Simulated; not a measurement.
# SiGeTe2S2: from a guess to a relaxed structure, part 3 of 3

The task: take a trial cell of SiGeTe2S2 to zero force and stress.

DFT PBE, scalar-relativistic, plane waves, PAW.

## (4) Another rough relaxation

The end of the coarse run is made exact in the group found at a tolerance of 0.06 Å and reduced to its primitive cell.

Input file input.yaml:

```yaml
crystal:
  lattice:
    - [5.6207687592, 0.0, 0.0]
    - [0.0, 5.6207687592, 0.0]
    - [0.0, 0.0, 4.908761187]
  atoms:
    - { symbol: Si, position: [0.5, 0.5, 0.0] }
    - { symbol: Ge, position: [0.5, 0.5, 0.5] }
    - { symbol: Te, position: [0.0, 0.5, 0.0] }
    - { symbol: Te, position: [0.5, 0.0, 0.0] }
    - { symbol: S, position: [0.0, 0.0, 0.3066178178] }
    - { symbol: S, position: [0.0, 0.0, 0.6933821822] }
basis:
  ecutwfc: 420
kpoints:
  mp_grid: { grid: [4, 4, 4] }
hamiltonian:
  xc: pbe
scf:
  occupations: { method: gaussian, width: 0.1 }
  lower_state_search: "off"
output:
  forces: true
  stress: true
  eigenvalues: true
relax:
  adjacent_minimum: "off"
  f_tol: 0.04
  max_steps: 70
  cell: { stress_tol: 0.4 }
```

Launch:

```
$ dft run input.yaml --threads 1 --pin off --max-ram 2560MiB --backend cpu --events-out ev --progress --plain --runs-dir out
```

Output, shortened:

```text
[...]
relax step   4: F+E_penalty+E_count = -20692.02007434 eV  Δ(F+E_penalty+E_count) = -7.572e-5 eV  max|allowed force component| = 1.337e-2 eV/Å  Δτ_max = 0.0000 Å  P = +0.021 GPa  Ω = 155.943 Å³  stress off target by 4.12e-2 GPa  SCF on the basis re-selected at this cell (its energy is not [...]
SCF converged after 6 iterations
Free energy (F): -20692.020074 eV
[...]
E sigma→0 (E₀):  -20692.011022 eV
[...]
  atoms:
    - { symbol: Si, position: [0.49999999999999994, 0.49999999999999994, 0.0] }
    - { symbol: Ge, position: [0.49999999999999994, 0.49999999999999994, 0.49999999999999994] }
    - { symbol: Te, position: [1.7129476071001795e-35, 0.49999999999999994, 0.0] }
    - { symbol: Te, position: [0.49999999999999994, 1.2276170991793164e-36, 0.0] }
    - { symbol: S, position: [-4.4197004024968e-36, 1.3614629157848975e-36, 0.3058502183167729] }
    - { symbol: S, position: [-4.6873920357079626e-36, 1.3614629157848975e-36, 0.694149781683227] }
```

Wall time 30 s (1 thread of Arm Neoverse V1, shared host); peak memory 0.46 GiB.

## (5) Final relaxation

The end of the coarse run is made exact in the group found at a tolerance of 0.06 Å and reduced to its primitive cell.

Input file input.yaml:

```yaml
crystal:
  lattice:
    - [5.6020623403, 0.0, 0.0]
    - [0.0, 5.6020623403, 0.0]
    - [0.0, 0.0, 4.9690061818]
  atoms:
    - { symbol: Si, position: [0.5, 0.5, 0.0] }
    - { symbol: Ge, position: [0.5, 0.5, 0.5] }
    - { symbol: Te, position: [0.0, 0.5, 0.0] }
    - { symbol: Te, position: [0.5, 0.0, 0.0] }
    - { symbol: S, position: [0.0, 0.0, 0.3058502183] }
    - { symbol: S, position: [0.0, 0.0, 0.6941497817] }
basis:
  ecutwfc: 420
kpoints:
  mp_grid: { grid: [8, 8, 8] }
hamiltonian:
  xc: pbe
scf:
  occupations: { method: gaussian, width: 0.1 }
output:
  forces: true
  stress: true
  eigenvalues: true
  write_density: true
  write_potential: true
  elf: true
  volumetric_format: npy
relax:
  adjacent_minimum: "off"
  f_tol: 0.01
  max_steps: 80
  cell: { stress_tol: 0.05 }
```

Launch:

```
$ dft run input.yaml --threads 1 --pin off --max-ram 2560MiB --backend cpu --events-out ev --progress --plain --runs-dir out
```

Output:

```text
Warning: RAYON_NUM_THREADS=1 ignored (pool sized by the plan → 1); use --threads N
Engine: dft, aarch64-unknown-linux-gnu
Pseudopotentials: kind: paw
Pseudopotential: Si, paw, valence charge 4, recommended cutoff 420 eV (normal), Si.paw
Pseudopotential: Ge, paw, valence charge 14, recommended cutoff 420 eV (normal), Ge.paw
Pseudopotential: Te, paw, valence charge 16, recommended cutoff 420 eV (normal), Te.paw
Pseudopotential: S, paw, valence charge 6, recommended cutoff 420 eV (normal), S.paw
Functional definition: PBE
  parameter kappa = 0.804
  parameter beta = 0.06672455060314922
  exchange = pbe_x(kappa = kappa, mu = beta*pi^2/3)
  correlation = pbe_c(beta = beta)
Crystal: 6 atoms, lattice volume = 155.943 Å³
Basis set: ecut = 420 eV, 3093 PW (Γ), exchange–correlation on 80×80×72 points (8 copies of the dense FFT grid, shifted against one another)
Bands: 38, of which v1, the nominal top of the filled ones, is band 31 counted from 1 (30 counted from 0)
Symmetry: 16 space group operations
Space group: P4/mmm (ITA 123), of the structure as read, at distance tolerance 5.4e-5 Å
k-points: 75 of 512
Non-local potential: Si, projectors of the file, l = 0: 2, l = 1: 2, l = 2: 2
Non-local potential: Ge, projectors of the file, l = 0: 2, l = 1: 2, l = 2: 3, l = 3: 1
Non-local potential: Te, projectors of the file, l = 0: 2, l = 1: 2, l = 2: 2, l = 3: 2
Non-local potential: S, projectors of the file, l = 0: 2, l = 1: 2, l = 2: 2
PAW form: soft (Blöchl's): semilocal exchange-correlation on the pseudo side does not see the compensation charge
PAW one-centre angular grid: Si, 110 points (default); XC on 64 Gauss nodes
PAW one-centre angular grid: Ge, 590 points (default); XC on 64 Gauss nodes
PAW one-centre angular grid: Te, 590 points (default); XC on 64 Gauss nodes
PAW one-centre angular grid: S, 110 points (default); XC on 64 Gauss nodes
Initial density: superposition of atomic densities (neutral atoms: chi_scale 0, normalization atom), corrected by the library's trained network
Initial wavefunctions: pseudopotential atomic-orbital guess
Functional: x = pbe(κ = 0.804, μ = 0.2195149727645171), c = pbe(β = 0.06672455060314922)
SCF iter   1: F=—  HF=-20692.015166 eV  |F-HF|=—  |Δ(HF+E_count)|=         —  Δρ=5.03e-3  dr2=1.02e-1  ethr=1.77e-3  ⟨swp⟩=7.5  Hψ=12629  notcnv=0
preconditioner: auto → Kerker (q_TF=auto, 2.340 Å⁻¹)  [metal: Δε(μ)=0.009 eV  Ē_g=8.047 eV  σ=0.100 eV  W_gap=0.05  n_scr=30 (ndim 8)  ℏωp=16.8 eV  f_vac=0.002  D(μ)=3.15/eV (n_scr^D=18)]
SCF iter   2: F=—  HF=-20691.996989 eV  |F-HF|=—  |Δ(HF+E_count)|=   1.82e-2  Δρ=2.30e-3  dr2=2.08e-2  ethr=1.65e-4  ⟨swp⟩=1.2  Hψ=3466  notcnv=0
SCF iter   3: F=—  HF=-20691.993792 eV  |F-HF|=—  |Δ(HF+E_count)|=   3.20e-3  Δρ=7.01e-4  dr2=2.02e-3  ethr=3.35e-5  ⟨swp⟩=2.0  Hψ=3159  notcnv=0
SCF iter   4: F=—  HF=-20691.993762 eV  |F-HF|=—  |Δ(HF+E_count)|=   3.05e-5  Δρ=2.82e-4  dr2=3.28e-4  ethr=3.26e-6  ⟨swp⟩=2.1  Hψ=3612  notcnv=0
SCF iter   5: F=—  HF=-20691.993811 eV  |F-HF|=—  |Δ(HF+E_count)|=   4.94e-5  Δρ=1.01e-4  dr2=4.66e-5  ethr=5.28e-7  ⟨swp⟩=2.1  Hψ=3720  notcnv=0
SCF iter   6: F=—  HF=-20691.994053 eV  |F-HF|=—  |Δ(HF+E_count)|=   2.42e-4  Δρ=3.96e-5  dr2=5.16e-6  ethr=7.52e-8  ⟨swp⟩=2.0  Hψ=3947  notcnv=0
SCF iter   7: F=—  HF=-20691.994055 eV  |F-HF|=—  |Δ(HF+E_count)|=   2.28e-6  Δρ=2.08e-5  dr2=7.53e-7  ethr=8.32e-9  ⟨swp⟩=2.0  Hψ=4340  notcnv=0
SCF iter   8: F=—  HF=-20691.994055 eV  |F-HF|=—  |Δ(HF+E_count)|=   1.57e-7  Δρ=1.03e-5  dr2=2.65e-7  ethr=1.21e-9  ⟨swp⟩=2.0  Hψ=4335  notcnv=0
SCF iter   9: F=-20691.994055 eV  HF=-20691.994055 eV  |F-HF|=5.47e-9  |Δ(HF+E_count)|=   7.66e-8  Δρ=2.86e-6  dr2=2.81e-8  ethr=1.61e-10  ⟨swp⟩=14.3  Hψ=21157  notcnv=0
SCF 1 converged in 9 iterations: F = -20691.994055 eV  dr2 = 2.81e-8
relax step   1: F+E_penalty+E_count = -20691.99405540 eV  Δ(F+E_penalty+E_count) = +0.000e0 eV  max|allowed force component| = 3.554e-1 eV/Å  Δτ_max = 0.0000 Å  P = +0.358 GPa  Ω = 155.943 Å³  (9 SCF iters, dr2 threshold 1.00e-7 eV, accepted)
Crystal: 6 atoms, lattice volume = 157.450 Å³
Basis set: ecut = 420 eV, 3077 PW (Γ), exchange–correlation on 80×80×72 points (8 copies of the dense FFT grid, shifted against one another)
Initial density: handed on by an earlier stage of this run
Initial wavefunctions: those handed on with the density
iter 1 solved again at ethr=2.99e-6 eV; its pass at ethr=3.10e-3 eV (dr2=1.86e-3 eV) is discarded
SCF iter   1: F=—  HF=-20692.007122 eV  |F-HF|=—  |Δ(HF+E_count)|=         —  Δρ=8.47e-4  dr2=1.93e-3  ethr=2.99e-6  ⟨swp⟩=1.6  Hψ=15805  notcnv=0
preconditioner: auto → Kerker (q_TF=auto, 2.336 Å⁻¹)  [metal: Δε(μ)=0.022 eV  Ē_g=7.989 eV  σ=0.100 eV  W_gap=0.12  n_scr=30 (ndim 8)  ℏωp=16.7 eV  f_vac=0.006  D(μ)=2.86/eV (n_scr^D=18)]
SCF iter   2: F=—  HF=-20692.006817 eV  |F-HF|=—  |Δ(HF+E_count)|=   3.05e-4  Δρ=4.95e-4  dr2=7.19e-4  ethr=2.99e-6  ⟨swp⟩=1.0  Hψ=2850  notcnv=0
SCF iter   3: F=—  HF=-20692.006640 eV  |F-HF|=—  |Δ(HF+E_count)|=   1.77e-4  Δρ=9.96e-5  dr2=5.04e-5  ethr=1.16e-6  ⟨swp⟩=2.1  Hψ=3571  notcnv=0
SCF iter   4: F=—  HF=-20692.006836 eV  |F-HF|=—  |Δ(HF+E_count)|=   1.96e-4  Δρ=6.05e-5  dr2=1.17e-5  ethr=8.12e-8  ⟨swp⟩=2.0  Hψ=4218  notcnv=0
SCF iter   5: F=—  HF=-20692.006836 eV  |F-HF|=—  |Δ(HF+E_count)|=   8.77e-7  Δρ=2.89e-5  dr2=2.32e-6  ethr=1.88e-8  ⟨swp⟩=2.0  Hψ=4387  notcnv=0
SCF iter   6: F=-20692.006837 eV  HF=-20692.006837 eV  |F-HF|=2.04e-7  |Δ(HF+E_count)|=   6.68e-7  Δρ=1.12e-5  dr2=3.58e-7  ethr=9.68e-10  ⟨swp⟩=11.9  Hψ=24307  notcnv=0
SCF 2 converged in 6 iterations: F = -20692.006837 eV  dr2 = 3.58e-7
relax step   2: F+E_penalty+E_count = -20692.00683734 eV  Δ(F+E_penalty+E_count) = -1.278e-2 eV  max|allowed force component| = 3.779e-2 eV/Å  Δτ_max = 0.0146 Å  P = -0.189 GPa  Ω = 157.450 Å³  energy of the carried Pulay correction = -1.787e-4 eV  (6 SCF iters, dr2 threshold 6.00e-7 eV, accepted)
Crystal: 6 atoms, lattice volume = 156.593 Å³
Basis set: ecut = 420 eV, 3061 PW (Γ), exchange–correlation on 80×80×72 points (8 copies of the dense FFT grid, shifted against one another)
iter 1 solved again at ethr=1.61e-6 eV; its pass at ethr=3.10e-3 eV (dr2=9.98e-4 eV) is discarded
SCF iter   1: F=—  HF=-20692.007681 eV  |F-HF|=—  |Δ(HF+E_count)|=         —  Δρ=3.89e-4  dr2=1.05e-3  ethr=1.61e-6  ⟨swp⟩=2.0  Hψ=13474  notcnv=0
preconditioner: auto → Kerker (q_TF=auto, 2.338 Å⁻¹)  [metal: Δε(μ)=0.023 eV  Ē_g=8.004 eV  σ=0.100 eV  W_gap=0.13  n_scr=30 (ndim 8)  ℏωp=16.8 eV  f_vac=0.004  D(μ)=2.87/eV (n_scr^D=18)]
SCF iter   2: F=—  HF=-20692.007532 eV  |F-HF|=—  |Δ(HF+E_count)|=   1.49e-4  Δρ=1.99e-4  dr2=2.67e-4  ethr=1.61e-6  ⟨swp⟩=1.0  Hψ=2853  notcnv=0
SCF iter   3: F=—  HF=-20692.007478 eV  |F-HF|=—  |Δ(HF+E_count)|=   5.39e-5  Δρ=6.40e-5  dr2=1.41e-5  ethr=4.31e-7  ⟨swp⟩=2.3  Hψ=3770  notcnv=0
SCF iter   4: F=—  HF=-20692.007663 eV  |F-HF|=—  |Δ(HF+E_count)|=   1.85e-4  Δρ=2.95e-5  dr2=2.51e-6  ethr=2.27e-8  ⟨swp⟩=2.0  Hψ=4361  notcnv=0
SCF iter   5: F=—  HF=-20692.007662 eV  |F-HF|=—  |Δ(HF+E_count)|=   5.08e-7  Δρ=1.02e-5  dr2=2.37e-7  ethr=4.04e-9  ⟨swp⟩=2.0  Hψ=4251  notcnv=0
SCF iter   6: F=-20692.007663 eV  HF=-20692.007663 eV  |F-HF|=6.64e-9  |Δ(HF+E_count)|=   3.66e-8  Δρ=3.62e-6  dr2=2.19e-8  ethr=2.93e-10  ⟨swp⟩=10.2  Hψ=19218  notcnv=0
SCF 3 converged in 6 iterations: F = -20692.007663 eV  dr2 = 2.19e-8
relax step   3: F+E_penalty+E_count = -20692.00766253 eV  Δ(F+E_penalty+E_count) = -8.252e-4 eV  max|allowed force component| = 7.694e-3 eV/Å  Δτ_max = 0.0037 Å  P = +0.004 GPa  Ω = 156.593 Å³  energy of the carried Pulay correction = -7.728e-5 eV  (6 SCF iters, dr2 threshold 1.82e-7 eV, accepted)
Initial wavefunctions: pseudopotential atomic-orbital guess (no wavefunctions were taken with the density)
iter 1 solved again at ethr=2.38e-7 eV; its pass at ethr=3.10e-3 eV (dr2=1.47e-4 eV) is discarded
SCF iter   1: F=—  HF=-20692.006182 eV  |F-HF|=—  |Δ(HF+E_count)|=         —  Δρ=2.17e-4  dr2=1.67e-6  ethr=2.38e-7  ⟨swp⟩=3.5  Hψ=19958  notcnv=0
preconditioner: auto → Kerker (q_TF=auto, 2.338 Å⁻¹)  [metal: Δε(μ)=0.023 eV  Ē_g=8.007 eV  σ=0.100 eV  W_gap=0.13  n_scr=30 (ndim 8)  ℏωp=16.8 eV  f_vac=0.004  D(μ)=2.85/eV (n_scr^D=18)]
SCF iter   2: F=—  HF=-20692.007404 eV  |F-HF|=—  |Δ(HF+E_count)|=   1.22e-3  Δρ=1.10e-4  dr2=4.23e-7  ethr=2.69e-9  ⟨swp⟩=2.1  Hψ=4428  notcnv=0
SCF iter   3: F=—  HF=-20692.007760 eV  |F-HF|=—  |Δ(HF+E_count)|=   3.56e-4  Δρ=8.45e-6  dr2=1.28e-8  ethr=6.82e-10  ⟨swp⟩=2.0  Hψ=4443  notcnv=0
SCF iter   4: F=—  HF=-20692.007762 eV  |F-HF|=—  |Δ(HF+E_count)|=   1.89e-6  Δρ=1.11e-6  dr2=1.69e-9  ethr=2.06e-11  ⟨swp⟩=2.0  Hψ=4405  notcnv=0
SCF iter   5: F=—  HF=-20692.007762 eV  |F-HF|=—  |Δ(HF+E_count)|=   1.34e-8  Δρ=4.44e-7  dr2=7.18e-10  ethr=2.72e-12  ⟨swp⟩=2.0  Hψ=3681  notcnv=0
SCF iter   6: F=—  HF=-20692.007762 eV  |F-HF|=—  |Δ(HF+E_count)|=  2.69e-10  Δρ=1.71e-7  dr2=1.46e-10  ethr=1.16e-12  ⟨swp⟩=2.0  Hψ=3589  notcnv=0
SCF iter   7: F=-20692.007762 eV  HF=-20692.007762 eV  |F-HF|=1.46e-11  |Δ(HF+E_count)|=  2.91e-11  Δρ=7.53e-8  dr2=1.85e-11  ethr=1.00e-12  ⟨swp⟩=7.1  Hψ=13696  notcnv=0
SCF 4 converged in 7 iterations: F = -20692.007762 eV  dr2 = 1.85e-11
relax step   4: F+E_penalty+E_count = -20692.00776178 eV  Δ(F+E_penalty+E_count) = -9.925e-5 eV  max|allowed force component| = 7.668e-3 eV/Å  Δτ_max = 0.0000 Å  P = +0.004 GPa  Ω = 156.593 Å³  stress off target by 3.13e-2 GPa  SCF on the basis re-selected at this cell (its energy is not comparable with the rows above)  (7 SCF iters)
basis re-selected at this cell: Δ(F+E_penalty+E_count) = -9.925e-5 eV, ΔP = -0.000 GPa vs the last step (what re-selecting the basis moved, of the pressure what is left beyond the Pulay correction that the steps carried, after the strain that the cell walked since its last selection, with what the two solves' SCF thresholds leave and, on support functions, any second-order correction that the steps lacked; it is no measure of the basis error at this ecutwfc). This SCF's stress stands 3.13e-2 GPa from its target on what of the cell is left free (relax.cell.stress_tol is 5.00e-2 GPa) and its largest allowed force component is 7.67e-3 eV/Å (relax.f_tol is 1.00e-2 eV/Å): within both
SCF converged after 7 iterations
Free energy (F): -20692.007762 eV
Harris-Foulkes:  -20692.007762 eV  (|F-HF|=1.46e-11)
Internal energy: -20691.993500 eV  (E = F + TS)
E sigma→0 (E₀):  -20692.000631 eV
Entropy (-TS):   -0.014262 eV (-2.377 meV/atom)
Fermi energy:    7.301513 eV
--- Per-component energies (eV) ---
  E_band       = -727.795491
  E_kinetic    = 718.115982
  E_local      = -5584.562558  (includes V_loc(G=0)·N_el)
  E_nonlocal   = -122.443164
  E_hartree    = 2912.979025
  E_xc         = -569.417666
  E_vxc        = -488.670152  (∫ρ·V_xc dr)
  E_paw        = -13052.408053  (= ΣΔE_a)
  E_vpaw       = -1076.193659  (= ΣTr[D̂ρ^β])
  E_aug_tail   = -0.000029  (compensation charges beyond the density's cutoff)
  E_ewald      = -4994.257038
  E_smearing   = -0.014262  (= −TS)
  E_closure    = 0.000000  (closes the sum)
  Σ components = -20692.007762   (vs F -20692.007762, Δ=0.00e0)
--- Forces (eV/Å), atoms counted from 1 ---
  atom   1  Si     0.00000000     0.00000000     0.00000000
  atom   2  Ge     0.00000000     0.00000000     0.00000000
  atom   3  Te     0.00000000     0.00000000     0.00000000
  atom   4  Te    -0.00000000     0.00000000     0.00000000
  atom   5  S      0.00000000     0.00000000    -0.00766807
  atom   6  S      0.00000000     0.00000000     0.00766807
  max |Σ_I F_I| component: 3.63e-29 eV/Å
--- Stress (GPa, compression-positive) ---
       -0.009174       0.000000       0.000000
        0.000000      -0.009174       0.000000
        0.000000       0.000000       0.031327
  P = ⅓ Tr σ = 0.0043 GPa (0.043 kbar)
--- Band table (eV; the first three rows and the last of 75) ---
  k-point 0: bands = ["-29.7281", "-29.7254", "-29.7190", "-29.7129", "-29.6918", "-29.6918", "-29.6561", "-29.6539", "-29.6537", "-29.6537", "-17.8997", "-17.8989", "-17.7893", "-17.7893", "-17.7864", "-8.8234", "-4.9391", "-3.2225", "-3.1168", "-1.4861", "1.2075", "1.3888", "1.3888", "2.9811", "3.3156", "3.3156", "3.6359", "6.3399", "6.4181", "6.4181", "7.1656", "7.1656", "7.1923", "8.7721", "8.7721", "10.3676", "11.8118", "12.1558"]
  k-point 1: bands = ["-29.7281", "-29.7254", "-29.7190", "-29.7129", "-29.6918", "-29.6918", "-29.6561", "-29.6539", "-29.6537", "-29.6537", "-17.8997", "-17.8989", "-17.7893", "-17.7893", "-17.7860", "-8.7844", "-5.0050", "-3.2466", "-3.2127", "-1.3588", "1.2544", "1.4634", "1.4634", "2.3321", "3.3367", "3.3367", "4.6560", "5.7710", "5.7710", "6.1787", "7.0524", "7.8392", "7.8392", "8.4574", "8.4574", "10.4384", "11.8407", "12.5574"]
  k-point 2: bands = ["-29.7281", "-29.7254", "-29.7190", "-29.7128", "-29.6918", "-29.6918", "-29.6560", "-29.6539", "-29.6537", "-29.6537", "-17.8997", "-17.8989", "-17.7894", "-17.7894", "-17.7851", "-8.6828", "-5.2157", "-3.3630", "-3.1886", "-1.2916", "1.0856", "1.6789", "1.6789", "2.3209", "3.3473", "3.3473", "5.0189", "5.0189", "5.8054", "5.8369", "7.1288", "7.8156", "7.8156", "8.7030", "8.7030", "10.6369", "10.7678", "13.1836"]
  k-point 74: bands = ["-29.7266", "-29.7266", "-29.7159", "-29.7159", "-29.6924", "-29.6913", "-29.6548", "-29.6548", "-29.6542", "-29.6532", "-17.8997", "-17.8988", "-17.7895", "-17.7895", "-17.7839", "-8.4971", "-4.4967", "-3.8264", "-3.8264", "-1.8912", "-1.4942", "2.2255", "2.2255", "3.2923", "5.3569", "5.8167", "5.8167", "6.0728", "6.1871", "6.1871", "6.9806", "7.0106", "7.9195", "7.9195", "9.1231", "9.1231", "9.5092", "10.5874"]
--- Relaxed structure (3 steps of the walk, 3 accepted, 1 SCFs on fresh bases) ---
  F+E_penalty+E_count = -20692.00776178 eV   max|allowed force component| = 7.668e-3 eV/Å   (the final SCF, on the basis selected at the relaxed cell)
  cell:  # Å, volume = 156.5926 Å³
    - [5.647203732977701, 4.510061567424928e-34, 0.0]
    - [4.510061567424928e-34, 5.647203732977701, 0.0]
    - [0.0, 0.0, 4.91025951006726]
  atoms:
    - { symbol: Si, position: [0.5, 0.5, 0.0] }
    - { symbol: Ge, position: [0.5, 0.5, 0.49999999999999994] }
    - { symbol: Te, position: [7.332384414867881e-35, 0.5, 0.0] }
    - { symbol: Te, position: [0.5, -2.9992048583403436e-36, 0.0] }
    - { symbol: S, position: [-1.6920887111233578e-35, -1.3742625246425152e-35, 0.30216484785955355] }
    - { symbol: S, position: [-1.6920887111233578e-35, -1.3742625246425152e-35, 0.6978351521404464] }
```

Run time: 2.1 min. Hardware: 1 thread of Arm Neoverse V1, shared host; peak memory 0.64 GiB.

Relaxation path:

```csv
step,energy from step 1 (eV/cell),largest force component (eV/Å),pressure (GPa),volume (Å³)
1,0.0000,0.3554,0.36,155.94
2,-0.0128,0.0378,-0.19,157.45
3,-0.0136,0.0077,0.00,156.59
4,-0.0137,0.0077,0.00,156.59
```

Step 1 is the start. Step 4 repeats the geometry before it on a plane-wave basis chosen anew for that cell, so its energy need not be comparable with the rows above.

|  | before | after | change |
| --- | --- | --- | --- |
| a (Å) | 5.602 | 5.647 | +0.8 % |
| b (Å) | 5.602 | 5.647 | +0.8 % |
| c (Å) | 4.969 | 4.910 | -1.2 % |
| volume (Å³/atom) | 25.99 | 26.10 | +0.4 % |
| shortest distance (Å) | 1.929 | 1.943 | +0.7 % |
| space group (0.01 Å) | P4/mmm | P4/mmm | same |

Forces and stress were held to the start's 16 operations: a distortion of lower symmetry was not tested.

Density in a lattice plane of the grid's cell (edges 5.65 and 4.91 Å, at 0.500 of the third edge), which holds Si and Ge and Te.

Values in e/Å³, 10 rows by 12 columns:
```
 6.62  2.61  0.51  0.25  0.29  0.37  0.31  0.37  0.29  0.25  0.51  2.61
 0.59  0.45  0.22  0.14  0.19  0.35  0.43  0.35  0.19  0.14  0.22  0.45
 0.15  0.13  0.09  0.09  0.18  0.41  0.57  0.41  0.18  0.09  0.09  0.13
 0.04  0.04  0.04  0.09  0.29  1.32  4.27  1.32  0.29  0.09  0.04  0.04
 0.04  0.03  0.02  0.08  0.41  5.45 40.47  5.45  0.41  0.08  0.02  0.03
 0.04  0.04  0.04  0.09  0.29  1.32  4.27  1.32  0.29  0.09  0.04  0.04
 0.15  0.13  0.09  0.09  0.18  0.41  0.57  0.41  0.18  0.09  0.09  0.13
 0.59  0.45  0.22  0.14  0.19  0.35  0.43  0.35  0.19  0.14  0.22  0.45
 6.62  2.61  0.51  0.25  0.29  0.37  0.31  0.37  0.29  0.25  0.51  2.61
16.92  7.16  0.75  0.33  0.36  0.26  0.09  0.26  0.36  0.33  0.75  7.16
```
Columns run along the first of these edges and rows up along the second, over one cell in 12 and 10 even steps from the bottom left corner. Atoms in the plane (fractional): Si at (0.50, 0.00), Ge at (0.50, 0.50), Te at (0.00, 0.00).

ELF in the same plane.

Values, 10 rows by 12 columns:
```
0.14 0.34 0.53 0.52 0.65 0.61 0.53 0.61 0.65 0.52 0.53 0.34
0.56 0.59 0.57 0.30 0.44 0.74 0.82 0.74 0.44 0.30 0.57 0.59
0.68 0.59 0.29 0.19 0.44 0.58 0.60 0.58 0.44 0.19 0.29 0.59
0.19 0.14 0.11 0.30 0.44 0.35 0.18 0.35 0.44 0.30 0.11 0.14
0.03 0.04 0.10 0.40 0.42 0.14 0.09 0.14 0.42 0.40 0.10 0.04
0.19 0.14 0.11 0.30 0.44 0.35 0.18 0.35 0.44 0.30 0.11 0.14
0.68 0.59 0.29 0.19 0.44 0.58 0.60 0.58 0.44 0.19 0.29 0.59
0.56 0.59 0.57 0.30 0.44 0.74 0.82 0.74 0.44 0.30 0.57 0.59
0.14 0.34 0.53 0.52 0.65 0.61 0.53 0.61 0.65 0.52 0.53 0.34
0.24 0.12 0.49 0.61 0.75 0.46 0.63 0.46 0.75 0.61 0.49 0.12
```
Columns run along the first of these edges and rows up along the second, over one cell in 12 and 10 even steps from the bottom left corner. Atoms in the plane (fractional): Si at (0.50, 0.00), Ge at (0.50, 0.50), Te at (0.00, 0.00).

Both are smooth fields of the valence electrons: close to the nuclei they are not physical.

Outside the cores ELF peaks at 0.90 in the shell around S, 0.8 Å from S; 0.90 beside S, off the lines to its neighbours, 0.8 Å from S; 0.82 on the Si–Ge line, 1.0 Å from Si.

## (6) Summary of results

What follows sums up all 3 parts. Changes of volume or cell count from the first structure of part 1.

| quantity | value |
| --- | --- |
| symmetry at the end (tolerance 0.05 Å) | space group P4/mmm (No. 123) |
| conventional cell | a = 5.647 Å, b = 5.647 Å, c = 4.910 Å, α = 90.00°, β = 90.00°, γ = 90.00° |
| volume | 26.10 Å³/atom |
| energy over the elements | +0.47 eV/atom |
| gap on the mesh | none (metal) |

**Reading.** The space group P4/mmm (No. 123) is kept, and the volume per atom shrinks by 3.7 % from the first guess. With a positive formation energy it can't be a ground state. No finished test with a distortion of lower symmetry is shown, so the end may be a saddle point. Spin-orbit coupling is left out for Te.
